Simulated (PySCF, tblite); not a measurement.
# C₄H₁₂BCl₂Ga: geometry, infrared bands and NMR shifts

What infrared bands and NMR shifts should C₄H₁₂BCl₂Ga (`CC(C)[B@H-]1[Cl+][Ga@H-]([CH3])[Cl+]1`) show?

Computed with tblite 0.8.0 and PySCF 2.14.0, with density-fitted response routines of our own, on a single molecule in the gas phase. Atoms count from 0, in the outputs and in this text.

### 1 Starting geometry

20 atoms, charge 0, multiplicity 1; geometry from: force field or distance geometry start.

Bonds of the start (Å): C0–C1 1.49, C1–C2 1.49, C1–B3 1.58, B3–Cl4 1.82, Cl4–Ga5 2.18, Ga5–C6 1.98, Ga5–Cl7 2.19, Cl7–B3 1.86, C0–H8 1.10, C0–H9 1.12, C0–H10 1.13, C1–H11 1.13, C2–H12 1.13, C2–H13 1.12, C2–H14 1.09, B3–H15 1.20, Ga5–H16 1.60, C6–H17 1.10, C6–H18 1.12, C6–H19 1.09.

### 2 Relaxing the molecule with GFN2-xTB

What the job is given:

```
{"job": {"kind": "relax", "xc": "GFN2-xTB", "basis": "xTB"}, "charge": 0, "multiplicity": 1}
C     -2.531800    -1.031500    -0.829100
C     -1.725400    -0.376900     0.244900
C     -2.100100     1.057200     0.374900
B     -0.192900    -0.630800    -0.036300
Cl     0.593400     0.358300    -1.346600
Ga     2.313700     0.892300    -0.124500
C      4.027000    -0.021200    -0.529600
Cl     0.992900    -0.111000     1.298900
H     -1.945300    -1.865800    -1.248400
H     -2.834500    -0.281800    -1.603800
H     -3.468400    -1.429100    -0.342500
H     -1.962600    -0.875500     1.233500
H     -2.817700     1.138800     1.249300
H     -2.702600     1.361600    -0.522500
H     -1.285700     1.755500     0.588600
H     -0.025000    -1.805200    -0.239700
H      2.482500     2.476100     0.067200
H      4.673200     0.554200    -1.203300
H      4.580500    -0.116000     0.443000
H      3.923600    -1.038700    -0.920000
```

Started as:

```console
OMP_NUM_THREADS=1 python probes_run.py task.json out
```

The driver reads the jobs from task.json and runs them one after another.

What it wrote:

```text
step      E/eV     max force
  0    -715.81560    2.888
  1    -716.13690    1.265
  2    -716.26319    0.783
  3    -716.33467    0.582
  4    -716.37434    0.382
  5    -716.39116    0.330
  6    -716.40999    0.344
  7    -716.42733    0.318
  8    -716.44013    0.291
  9    -716.44858    0.291
 10    -716.45701    0.245
 11    -716.46703    0.235
 12    -716.47691    0.205
 13    -716.48584    0.260
 14    -716.49476    0.303
 15    -716.50328    0.281
 16    -716.50993    0.214
 17    -716.51443    0.153
 18    -716.51796    0.158
 19    -716.52289    0.199
 20    -716.53011    0.212
 21    -716.53875    0.229
 22    -716.54714    0.232
 23    -716.55676    0.285
 24    -716.56917    0.318
 25    -716.58280    0.350
 26    -716.59748    0.320
 27    -716.61161    0.289
 28    -716.62317    0.230
 29    -716.63070    0.270
 30    -716.63757    0.325
 31    -716.64460    0.177
 32    -716.65045    0.128
 33    -716.65491    0.130
 34    -716.65791    0.116
 35    -716.65992    0.103
 36    -716.66217    0.126
 37    -716.66468    0.121
 38    -716.66746    0.116
 39    -716.66997    0.101
 40    -716.67228    0.124
 41    -716.67474    0.126
 42    -716.67742    0.117
 43    -716.67973    0.112
 44    -716.68127    0.112
 45    -716.68259    0.095
 46    -716.68402    0.095
 47    -716.68547    0.093
 48    -716.68672    0.084
 49    -716.68791    0.076
 50    -716.68905    0.074
 51    -716.69032    0.075
 52    -716.69166    0.078
 53    -716.69305    0.076
 54    -716.69464    0.091
 55    -716.69669    0.098
 56    -716.69913    0.137
 57    -716.70166    0.158
 58    -716.70413    0.133
 59    -716.70654    0.139
 60    -716.70900    0.152
 61    -716.71151    0.127
 62    -716.71387    0.101
 63    -716.71600    0.093
 64    -716.71788    0.088
 65    -716.71921    0.119
 66    -716.71887    0.173
 67    -716.72109    0.082
 68    -716.72187    0.074
 69    -716.72368    0.056
 70    -716.72442    0.068
 71    -716.72537    0.065
 72    -716.72613    0.059
 73    -716.72752    0.061
 74    -716.72882    0.090
 75    -716.73026    0.098
 76    -716.73155    0.082
 77    -716.73295    0.107
 78    -716.73458    0.100
 79    -716.73654    0.086
 80    -716.73852    0.100
 81    -716.74025    0.104
 82    -716.74169    0.090
 83    -716.74306    0.066
 84    -716.74435    0.068
 85    -716.74572    0.084
 86    -716.74714    0.077
 87    -716.74858    0.078
 88    -716.75019    0.078
 89    -716.75210    0.086
 90    -716.75395    0.087
 91    -716.75540    0.093
 92    -716.75649    0.095
 93    -716.75754    0.088
 94    -716.75881    0.070
 95    -716.76002    0.062
 96    -716.76078    0.045
 97    -716.76118    0.042
 98    -716.76145    0.035
 99    -716.76177    0.033
100    -716.76218    0.047
101    -716.76264    0.050
102    -716.76309    0.040
103    -716.76340    0.038
104    -716.76358    0.032
105    -716.76371    0.023
106    -716.76381    0.020
107    -716.76389    0.020
108    -716.76396    0.018
109    -716.76403    0.018
110    -716.76410    0.018
111    -716.76416    0.018
112    -716.76423    0.020
113    -716.76430    0.021
114    -716.76437    0.018
115    -716.76445    0.020
116    -716.76454    0.023
117    -716.76464    0.029
118    -716.76476    0.027
119    -716.76487    0.022
120    -716.76496    0.018
121    -716.76502    0.017
122    -716.76508    0.018
123    -716.76515    0.019
124    -716.76523    0.023
125    -716.76529    0.020
126    -716.76533    0.016
127    -716.76539    0.019
128    -716.76547    0.022
129    -716.76555    0.024
130    -716.76560    0.016
131    -716.76563    0.012
132    -716.76565    0.009
```

Along the way: (not every step is listed)

```csv
step,energy from step 0 (eV),largest force (eV/Å)
0,0.0000,2.8882
1,-0.3213,1.2649
2,-0.4476,0.7828
3,-0.5191,0.5825
4,-0.5587,0.3820
5,-0.5756,0.3302
6,-0.5944,0.3439
7,-0.6117,0.3176
8,-0.6245,0.2906
19,-0.7073,0.1986
30,-0.8220,0.3251
41,-0.8591,0.1264
52,-0.8761,0.0785
63,-0.9004,0.0935
74,-0.9132,0.0898
85,-0.9301,0.0842
96,-0.9452,0.0447
107,-0.9483,0.0195
118,-0.9492,0.0271
127,-0.9498,0.0189
128,-0.9499,0.0223
129,-0.9499,0.0237
130,-0.9500,0.0156
131,-0.9500,0.0121
132,-0.9501,0.0093
```

Close pairs (by a distance rule), those that changed most:

```csv
bond,before (Å),after (Å),change (Å)
Cl4–Ga5,2.177,2.293,+0.116
Ga5–Cl7,2.186,2.299,+0.114
B3–Cl4,1.820,1.894,+0.073
C2–H12,1.134,1.088,-0.046
Ga5–H16,1.604,1.559,-0.045
C1–C2,1.488,1.533,+0.045
C1–B3,1.579,1.620,+0.041
C0–C1,1.494,1.534,+0.040
```

The end geometry stands in the next job.

### 3 Vibrational analysis with GFN2-xTB

What the job is given:

```
{"job": {"kind": "ir", "xc": "GFN2-xTB", "basis": "xTB"}, "charge": 0, "multiplicity": 1}
C     -2.656795    -0.861922    -0.798084
C     -1.647435    -0.479816     0.292545
C     -1.612671     1.045825     0.434433
B     -0.198593    -1.142028    -0.002449
Cl     0.580515    -0.362426    -1.542224
Ga     1.993597     0.834112    -0.189320
C      3.930380     0.365405    -0.531111
Cl     1.052556    -0.621953     1.320849
H     -2.743903    -1.942676    -0.874713
H     -2.337196    -0.476558    -1.764204
H     -3.639122    -0.450987    -0.574578
H     -2.024248    -0.888762     1.238472
H     -2.605396     1.430885     0.660389
H     -1.277522     1.511334    -0.495725
H     -0.942885     1.352170     1.241380
H     -0.169195    -2.315346    -0.112032
H      1.368689     2.243800     0.039976
H      4.384416     0.964944    -1.323822
H      4.544483     0.491361     0.364662
H      3.995176    -0.686685    -0.830475
```

What it wrote:

```text
mode    cm-1     km/mol
  1      51.4      0.03
  2      57.8      0.53
  3      71.2      0.39
  4      82.2      0.01
  5     108.0      2.35
  6     156.5      2.13
  7     180.5     16.71
  8     210.6      1.84
  9     219.0     17.39
 10     228.1      5.50
 11     244.5      0.47
 12     287.1     11.56
 13     311.1     18.27
 14     398.4      1.37
 15     416.3      2.14
 16     446.8     76.22
 17     513.2     46.51
 18     546.5     80.18
 19     547.9     66.25
 20     609.0     13.03
 21     634.5    134.95
 22     679.6    199.30
 23     797.6     10.91
 24     946.6      2.98
 25     957.0      7.10
 26     979.1    102.09
 27     990.8     10.54
 28    1017.2     96.15
 29    1087.4     25.56
 30    1142.3      6.73
 31    1180.8      1.63
 32    1289.8      3.59
 33    1291.6      6.69
 34    1312.4      0.74
 35    1403.9      4.42
 36    1419.9      3.97
 37    1437.9      0.09
 38    1448.3      1.05
 39    1485.3      7.48
 40    1503.6      1.20
 41    1508.6      3.61
 42    1511.9      5.90
 43    1655.5    358.65
 44    2569.9     72.58
 45    2915.7     33.23
 46    2918.5     21.42
 47    2946.8     21.48
 48    2955.6     15.48
 49    2968.6     37.28
 50    2971.6     54.01
 51    3020.4     12.37
 52    3023.3     69.53
 53    3028.6     43.65
 54    3042.6     26.31
```

Which atoms move in the most intense modes:

```csv
cm⁻¹,km/mol,atoms
447,76.2,H16 79 %
546,80.2,"H16 50 %, B3 17 %"
634,134.9,"H18 40 %, H17 31 %, C6 17 %"
680,199.3,"H19 37 %, H16 21 %, H17 16 %, C6 15 %"
979,102.1,H15 85 %
1017,96.2,"H15 50 %, B3 12 %, H10 11 %"
1656,358.6,H16 98 %
2570,72.6,H15 92 %
```

### 4 Nuclear shieldings: PBE0/pcSseg-1

Same as in step 3 but for these lines:

```diff
@@ -1,2 +1,2 @@
-{"job": {"kind": "ir", "xc": "GFN2-xTB", "basis": "xTB"}, "charge": 0, "multiplicity": 1}
+{"job": {"kind": "nmr", "xc": "PBE0", "basis": "pcSseg-1"}, "charge": 0, "multiplicity": 1}
 C     -2.656795    -0.861922    -0.798084
```

Level: GIAO PBE0/pcSseg-1 NMR shielding, non-relativistic, gas phase.

What it wrote:

```text
coarse grid: 75616 points
cycle   1  E = -3028.6581263491  dE =  9.660e-02  |g| = 1.075e+00  |ddm| = 3.967e+00
cycle   2  E = -3028.5782830454  dE =  7.984e-02  |g| = 1.286e+00  |ddm| = 1.479e+00
cycle   3  E = -3028.7898438265  dE = -2.116e-01  |g| = 7.467e-02  |ddm| = 9.138e-01
cycle   4  E = -3028.7906377361  dE = -7.939e-04  |g| = 2.533e-02  |ddm| = 8.478e-02
cycle   5  E = -3028.7907902971  dE = -1.526e-04  |g| = 4.718e-03  |ddm| = 2.669e-02
cycle   6  E = -3028.7907955761  dE = -5.279e-06  |g| = 1.196e-03  |ddm| = 5.523e-03
final grid: 157288 points
cycle   7  E = -3028.7907806671  dE = -3.117e-08  |g| = 1.227e-03  |ddm| = 3.115e-03
cycle   8  E = -3028.7907805371  dE =  1.300e-07  |g| = 1.409e-03  |ddm| = 2.493e-03
cycle   9  E = -3028.7907810556  dE = -5.185e-07  |g| = 1.014e-04  |ddm| = 1.322e-03
cycle  10  E = -3028.7907810581  dE = -2.498e-09  |g| = 1.532e-05  |ddm| = 1.250e-04
cycle  11  E = -3028.7907810582  dE = -4.775e-11  |g| = 3.935e-06  |ddm| = 1.540e-05
converged SCF energy = -3028.7907810582

GIAO shielding tensors (ppm)
atom      isotropic    diamagn.    paramagn.     s11        s22        s33       span
  0 C      166.411     246.326     -79.915    150.885    159.658    188.692     37.807
  1 C      160.454     247.856     -87.403    151.839    163.943    165.579     13.741
  2 C      167.203     248.637     -81.434    155.232    161.411    184.965     29.733
  3 B       93.601     188.245     -94.645     77.589     97.132    106.081     28.491
  4 Cl     920.086    1151.236    -231.150    738.062    994.201   1027.995    289.933
  5 Ga    1396.117    2639.397   -1243.280   1163.211   1258.878   1766.263    603.052
  6 C      183.773     252.760     -68.987    173.494    181.106    196.718     23.224
  7 Cl     899.604    1151.349    -251.746    711.473    977.471   1009.868    298.395
  8 H       30.576      29.124       1.451     25.542     27.828     38.357     12.815
  9 H       31.014      30.388       0.627     26.195     31.495     35.354      9.159
 10 H       30.646      28.818       1.828     25.833     27.973     38.131     12.298
 11 H       30.565      32.186      -1.621     26.218     28.751     36.726     10.507
 12 H       30.668      30.548       0.120     25.746     28.260     37.999     12.253
 13 H       30.515      31.800      -1.285     26.349     31.364     33.833      7.483
 14 H       30.010      31.654      -1.644     24.520     30.664     34.847     10.328
 15 H       27.559      30.835      -3.276     25.110     26.837     30.731      5.621
 16 H       25.777      28.934      -3.157     18.600     22.611     36.119     17.519
 17 H       31.205      28.137       3.068     26.374     27.644     39.597     13.223
 18 H       31.225      28.558       2.667     26.361     28.063     39.251     12.890
 19 H       30.955      30.968      -0.012     25.641     29.698     37.528     11.887
```

Run time: 65 s. Hardware: 1 thread of Arm Neoverse V1, shared host; peak memory 1.1 GiB.

The references, computed at this level on geometries of the same kind, shield at (ppm): 1H TMS 31.72, 13C TMS 186.9, 11B BF3·OEt2 100.1, 35Cl HCl 950. Their shielding less the atom's gives the shift. The references are single molecules in the gas phase. Atoms listed in one row are averaged.

```csv
atoms,environment,σ (ppm),δ (ppm)
C1,sp3 CH bonded to B,160.5,26.5
"C0, C2",methyl carbon,166.8,20.1
C6,methyl carbon bonded to Ga,183.8,3.2
H16,"hydrogen on a Ga bonded to C, 2 Cl, in a 4-membered ring",25.78,5.94
H15,"hydrogen on a boron bonded to C, 2 Cl, in a 4-membered ring",27.56,4.16
H11,hydrogen on an sp3 CH bonded to B,30.56,1.15
"H8, H9, H10, H12, H13, H14",hydrogen on a methyl carbon,30.57,1.15
"H17, H18, H19",hydrogen on a methyl carbon bonded to Ga,31.13,0.59
B3,"boron bonded to C, 2 Cl, H, in a 4-membered ring",93.6,6.5
"Cl4, Cl7","chlorine bonded to B, Ga, in a 4-membered ring",910,40
Ga5,"Ga bonded to C, 2 Cl, H, in a 4-membered ring",1396,–
```

Charges from the same density, by scheme (e):

```csv
atoms,Mulliken,IAO,Hirshfeld,ESP fit
"C0, C2",-0.24,-0.41,-0.13,-0.43
C1,-0.49,-0.22,-0.10,0.35
B3,0.20,-0.08,0.04,-0.04
"Cl4, Cl7",-0.25,-0.03,0.03,-0.12
Ga5,0.66,0.60,0.39,0.74
C6,-0.67,-0.71,-0.24,-0.77
```

Mayer bond orders: C0–C1 1.04, C1–C2 1.04, C1–B3 0.94, B3–Cl4 0.65, Cl4–Ga5 0.49, Ga5–C6 0.95, Ga5–Cl7 0.49, Cl7–B3 0.64.

### 5 What came out

| quantity | value |
| --- | --- |
| strongest single infrared mode (GFN2-xTB) | 1656 cm⁻¹, 359 km/mol |
| zero-point energy (GFN2-xTB) | 94.0 kcal/mol |
| 13C shifts against TMS (PBE0/pcSseg-1, means over atoms taken as alike) | 26.5, 20.1, 3.2 ppm |
| 1H shifts against TMS (PBE0/pcSseg-1, means over atoms taken as alike) | 5.94, 4.16, 1.15, 1.15, 0.59 ppm |
| 11B shifts against BF3·OEt2 (PBE0/pcSseg-1) | 6.5 ppm |
| 35Cl shifts against HCl (PBE0/pcSseg-1, means over atoms taken as alike) | 40 ppm |
| shieldings of Ga (PBE0/pcSseg-1) | Ga5 1396.1 ppm |

Over 132 steps the energy fell by 0.950 eV; of the close pairs, Cl4–Ga5 changed most, 2.177 to 2.293 Å. No mode is imaginary among the 54: a minimum at this level. The strongest single mode, at 1656 cm⁻¹, moves mainly H16. GFN2-xTB is a fitted tight-binding method: band positions and strengths are rough. Its intensities can rank the bands wrongly. At PBE0/pcSseg-1: Shielding is most anisotropic at Ga5 (span 603 ppm, paramagnetic term -1243 ppm). Spin-orbit coupling is left out, which matters for shieldings and couplings at and beside the heavy atoms.
